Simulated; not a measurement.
**C2H4BOSi+: geometry optimisation**

Method: RKS r2SCAN0-D4/def2-SVP; program: unnamed code.

### 1 The starting structure


Atoms are counted from 1 here; the program's logs count them from 0.

Bond lengths: C1–B2 1.409 Å, C1–Si5 1.932 Å, C1–H6 1.097 Å, B2–C3 1.471 Å, C3–O4 1.279 Å, C3–Si5 1.994 Å, O4–H7 0.988 Å, Si5–H8 1.494 Å, Si5–H9 1.494 Å. Angles: B2–C1–Si5 80.9°, B2–C1–H6 147.0°, Si5–C1–H6 132.1°, C1–B2–C3 121.9°, B2–C3–O4 139.8°, B2–C3–Si5 77.4°, O4–C3–Si5 142.8°, C3–O4–H7 114.2°, C1–Si5–C3 79.8°, C1–Si5–H8 115.4°, C1–Si5–H9 115.5°, C3–Si5–H8 111.2°, C3–Si5–H9 111.3°, H8–Si5–H9 117.6°.

Coordinates:

```
C    -1.2801    0.9014    0.7345
B    -1.3382   -0.3135    0.0221
C    -0.1339   -0.9421   -0.5431
O     0.2028   -1.9725   -1.2222
Si    0.5977    0.6936    0.3309
H    -1.8338    1.6781    1.2768
H     1.1712   -2.0354   -1.4100
H     1.1442    1.6472   -0.6811
H     1.4701    0.3430    1.4922
```

### 2 Relaxation

Input file input.yaml:

```yaml
crystal:
  periodic: [false, false, false]
  atoms:
    - { symbol: C, position_ang: [-1.280124, 0.901363, 0.734457] }
    - { symbol: B, position_ang: [-1.338159, -0.31345, 0.022075] }
    - { symbol: C, position_ang: [-0.133923, -0.942077, -0.543142] }
    - { symbol: O, position_ang: [0.202806, -1.97246, -1.222245] }
    - { symbol: Si, position_ang: [0.597743, 0.693635, 0.33091] }
    - { symbol: H, position_ang: [-1.833837, 1.678137, 1.27679] }
    - { symbol: H, position_ang: [1.171233, -2.035358, -1.409955] }
    - { symbol: H, position_ang: [1.14416, 1.647182, -0.681061] }
    - { symbol: H, position_ang: [1.470101, 0.343039, 1.492171] }
total_charge: 1
basis:
  gaussian: { orbitals: def2-SVP }
hamiltonian:
  xc: { name: r2SCAN0 }
  dispersion: d4
output:
  forces: true
relax:
  f_tol: 0.003
  max_steps: 120
```

On the command line:

```sh
$ dft run input.yaml --threads 1 --pin off --max-ram 2560MiB --backend cpu --events-out ev --progress --plain --runs-dir out
```

What time and memory should one allow on 1 thread of Arm Neoverse V2, shared host?

About 36 s, with a peak of 0.2 GiB.
